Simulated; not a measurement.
**C2H3FSSi: geometry optimisation**

Aim: relax C2H3FSSi at this level.

Computed with an electronic-structure code. Level: RKS B3LYP-D4/def2-SVP.

### Step 1. The starting structure

SMILES `FC1=CS[SiH2]1`, 8 atoms, charge 0, spin multiplicity 1.

Atoms are counted from 1 here; the program's logs count them from 0.

Bond lengths: F1–C2 1.339 Å, C2–C3 1.357 Å, C2–Si5 1.879 Å, C3–S4 1.814 Å, C3–H6 1.103 Å, S4–Si5 2.200 Å, Si5–H7 1.501 Å, Si5–H8 1.501 Å. Angles: F1–C2–C3 126.7°, F1–C2–Si5 135.9°, C3–C2–Si5 97.4°, C2–C3–S4 109.2°, C2–C3–H6 129.5°, S4–C3–H6 121.3°, C3–S4–Si5 74.7°, C2–Si5–S4 78.7°, C2–Si5–H7 117.8°, C2–Si5–H8 117.8°, S4–Si5–H7 114.7°, S4–Si5–H8 114.7°, H7–Si5–H8 110.1°.

Geometry (Å):

```xyz
8
charge 0, multiplicity 1
F    -0.15227    0.33874    2.17556
C     0.06851    0.06955    0.88248
C     1.15312   -0.55415    0.35694
S     0.96025   -0.67000   -1.44285
Si   -0.85240    0.35313   -0.73014
H     2.04674   -0.95530    0.86456
H    -1.00357    1.76696   -1.21083
H    -2.12816   -0.40592   -0.95150
```

### Step 2. Relaxation

input.yaml reads:

```yaml
crystal:
  periodic: [false, false, false]
  atoms:
    - { symbol: F, position_ang: [-0.152275, 0.338742, 2.175558] }
    - { symbol: C, position_ang: [0.068509, 0.069547, 0.882477] }
    - { symbol: C, position_ang: [1.153116, -0.554153, 0.356935] }
    - { symbol: S, position_ang: [0.960247, -0.670001, -1.442846] }
    - { symbol: Si, position_ang: [-0.852401, 0.353127, -0.730141] }
    - { symbol: H, position_ang: [2.046736, -0.955301, 0.864556] }
    - { symbol: H, position_ang: [-1.003568, 1.766961, -1.210834] }
    - { symbol: H, position_ang: [-2.128164, -0.405922, -0.951504] }
basis:
  gaussian: { orbitals: def2-SVP }
hamiltonian:
  xc: { name: B3LYP }
  dispersion: d4
output:
  forces: true
relax:
  f_tol: 0.003
  max_steps: 120
```

Started as:

```console
> dft run input.yaml --threads 1 --pin off --max-ram 2560MiB --backend cpu --events-out ev --progress --plain --runs-dir out
```

The log of the run:

```text
Warning: RAYON_NUM_THREADS=1 ignored (pool sized by the plan → 1); use --threads N
The last accepted step is kept in <dir> (removed where the run ends without a failure and the disk answers)
Engine: dft, x86_64-unknown-linux-gnu
Functional definition: B3LYP
  parameter a0 = 0.2
  parameter ax = 0.72
  parameter ac = 0.81
  exchange = (1 - a0 - ax)*slater_x + ax*b88_x + a0*exact_x
  correlation = (1 - ac)*vwn_rpa_c + ac*lyp_c
983 factors; integrals over basis functions are off by at most 4.6e-4 eV
mean field evaluation 1: about -23539.7673 eV, gradient 3.6e1 eV
mean field evaluation 2: about -23536.8773 eV, gradient 4.7e1 eV
mean field evaluation 4: about -23542.9804 eV, gradient 3.8e0 eV
mean field evaluation 8: about -23543.0294 eV, gradient 6.4e-2 eV
mean field evaluation 16: about -23543.0294 eV, gradient 1.7e-5 eV
mean field -23543.02939299 eV, -865.1903721540 hartree, gradient 1.7e-5 eV, S^2 0.000000; 0 other end points of the search recorded, 0 dependent functions left out
the calculation of the forces begins
reference -23543.02960972 eV, -865.1903801187 hartree; 27, 27 occupied and 66, 66 virtual orbitals, 983 factors
relax step   1: F+E_penalty+E_count = -23543.38128350 eV  Δ(F+E_penalty+E_count) = +0.000e0 eV  max|allowed force component| = 4.287e-1 eV/Å  Δτ_max = 0.0000 Å  (27 SCF iters, accepted)
these checks for a lower state are left out or cut short: starts, cluster_reference, orbital_swaps, neighbouring_geometries, increment
983 factors; integrals over basis functions are off by at most 4.4e-4 eV
mean field -23543.03868951 eV, -865.1907137949 hartree, gradient 1.4e-5 eV, S^2 0.000000; 0 other end points of the search recorded, 0 dependent functions left out
the calculation of the forces begins
reference -23543.03890579 eV, -865.1907217428 hartree; 27, 27 occupied and 66, 66 virtual orbitals, 983 factors
relax step   2: F+E_penalty+E_count = -23543.39120237 eV  Δ(F+E_penalty+E_count) = -9.919e-3 eV  max|allowed force component| = 1.535e-1 eV/Å  Δτ_max = 0.0133 Å  (31 SCF iters, accepted)
these checks for a lower state are left out or cut short: starts, cluster_reference, orbital_swaps, neighbouring_geometries, increment
983 factors; integrals over basis functions are off by at most 4.3e-4 eV
mean field -23543.03917093 eV, -865.1907314865 hartree, gradient 1.6e-5 eV, S^2 0.000000; 0 other end points of the search recorded, 0 dependent functions left out
the calculation of the forces begins
reference -23543.03938709 eV, -865.1907394305 hartree; 27, 27 occupied and 66, 66 virtual orbitals, 983 factors
relax step   3: F+E_penalty+E_count = -23543.39192708 eV  Δ(F+E_penalty+E_count) = -7.247e-4 eV  max|allowed force component| = 2.900e-2 eV/Å  Δτ_max = 0.0046 Å  (25 SCF iters, accepted)
these checks for a lower state are left out or cut short: starts, cluster_reference, orbital_swaps, neighbouring_geometries, increment
983 factors; integrals over basis functions are off by at most 4.3e-4 eV
mean field evaluation 32: about -23543.0392 eV, gradient 3.5e-5 eV
mean field -23543.03923469 eV, -865.1907338296 hartree, gradient 4.9e-5 eV, S^2 0.000000; 0 other end points of the search recorded, 0 dependent functions left out
the calculation of the forces begins
reference -23543.03945082 eV, -865.1907417725 hartree; 27, 27 occupied and 66, 66 virtual orbitals, 983 factors
relax step   4: F+E_penalty+E_count = -23543.39196192 eV  Δ(F+E_penalty+E_count) = -3.485e-5 eV  max|allowed force component| = 1.347e-2 eV/Å  Δτ_max = 0.0016 Å  (21 SCF iters, accepted)
these checks for a lower state are left out or cut short: starts, cluster_reference, orbital_swaps, neighbouring_geometries, increment
983 factors; integrals over basis functions are off by at most 4.3e-4 eV
mean field -23543.03924148 eV, -865.1907340792 hartree, gradient 2.0e-5 eV, S^2 0.000000; 0 other end points of the search recorded, 0 dependent functions left out
the calculation of the forces begins
reference -23543.03945762 eV, -865.1907420224 hartree; 27, 27 occupied and 66, 66 virtual orbitals, 983 factors
relax step   5: F+E_penalty+E_count = -23543.39196792 eV  Δ(F+E_penalty+E_count) = -5.994e-6 eV  max|allowed force component| = 3.853e-3 eV/Å  Δτ_max = 0.0004 Å  (21 SCF iters, accepted)
these checks for a lower state are left out or cut short: starts, cluster_reference, orbital_swaps, neighbouring_geometries, increment
983 factors; integrals over basis functions are off by at most 4.3e-4 eV
mean field -23543.03923815 eV, -865.1907339570 hartree, gradient 1.5e-5 eV, S^2 0.000000; 0 other end points of the search recorded, 0 dependent functions left out
the calculation of the forces begins
reference -23543.03945430 eV, -865.1907419004 hartree; 27, 27 occupied and 66, 66 virtual orbitals, 983 factors
relax step   6: F+E_penalty+E_count = -23543.39196853 eV  Δ(F+E_penalty+E_count) = -6.096e-7 eV  max|allowed force component| = 7.009e-4 eV/Å  Δτ_max = 0.0002 Å  (20 SCF iters, accepted)
983 factors; integrals over basis functions are off by at most 4.3e-4 eV
mean field -23543.03923815 eV, -865.1907339570 hartree, gradient 1.5e-5 eV, S^2 0.000000; 1 other end points of the search recorded, 0 dependent functions left out
the calculation of the forces begins
reference -23543.03945430 eV, -865.1907419004 hartree; 27, 27 occupied and 66, 66 virtual orbitals, 983 factors
Total energy: -23543.39218468 eV, -865.2037045025 hartree
Atom 0 at    -0.151055     0.336133     2.159077 Å, force    -0.000043    -0.000237    -0.000367 eV/Å
Atom 1 at     0.072601     0.066246     0.870895 Å, force    -0.000010     0.000249     0.000051 eV/Å
Atom 2 at     1.151568    -0.553069     0.359756 Å, force    -0.000153     0.000161     0.000701 eV/Å
Atom 3 at     0.959890    -0.669508    -1.443069 Å, force     0.000064    -0.000162     0.000091 eV/Å
Atom 4 at    -0.851916     0.352595    -0.733957 Å, force    -0.000017     0.000058    -0.000057 eV/Å
Atom 5 at     2.034516    -0.948638     0.871400 Å, force     0.000168    -0.000091    -0.000475 eV/Å
Atom 6 at    -1.004701     1.756284    -1.198690 Å, force    -0.000009     0.000036     0.000003 eV/Å
Atom 7 at    -2.118704    -0.397044    -0.941211 Å, force    -0.000000    -0.000015     0.000052 eV/Å
Dipole moment:    -0.152520     0.070649    -0.068933 e Å
```

Wall time 21 s (1 thread of Intel Xeon Platinum 8488C (Sapphire Rapids), shared host); peak memory 0.21 GiB.

Relaxation path:

```tsv
step	energy from step 1 (eV)	largest force component (eV/Å)
1	0.0000	0.4287
2	-0.0099	0.1535
3	-0.0106	0.0290
4	-0.0107	0.0135
5	-0.0107	0.0039
6	-0.0107	0.0007
```

Bond lengths before and after, largest changes first:

```tsv
bond	before (Å)	after (Å)	change (Å)
Si5–H7	1.501	1.486	-0.014
Si5–H8	1.501	1.486	-0.014
C2–C3	1.357	1.345	-0.012
C3–H6	1.103	1.094	-0.009
C2–Si5	1.879	1.874	-0.004
F1–C2	1.339	1.335	-0.004
C3–S4	1.814	1.817	+0.003
S4–Si5	2.200	2.198	-0.002
```

### Step 3. Summary of results

| quantity | value |
| --- | --- |
| energy gained | 0.0107 eV |
| root mean square move | 0.012 Å |
| dipole moment | 0.87 D |

In words: Bond lengths: F1–C2 1.335 Å, C2–C3 1.345 Å, C2–Si5 1.874 Å, C3–S4 1.817 Å, C3–H6 1.094 Å, S4–Si5 2.198 Å, Si5–H7 1.486 Å, Si5–H8 1.486 Å. Angles: F1–C2–C3 126.5°, F1–C2–Si5 135.5°, C3–C2–Si5 98.1°, C2–C3–S4 108.8°, C2–C3–H6 129.5°, S4–C3–H6 121.7°, C3–S4–Si5 74.8°, C2–Si5–S4 78.4°, C2–Si5–H7 117.6°, C2–Si5–H8 117.6°, S4–Si5–H7 115.0°, S4–Si5–H8 115.0°, H7–Si5–H8 110.2°. No frequencies were computed here.
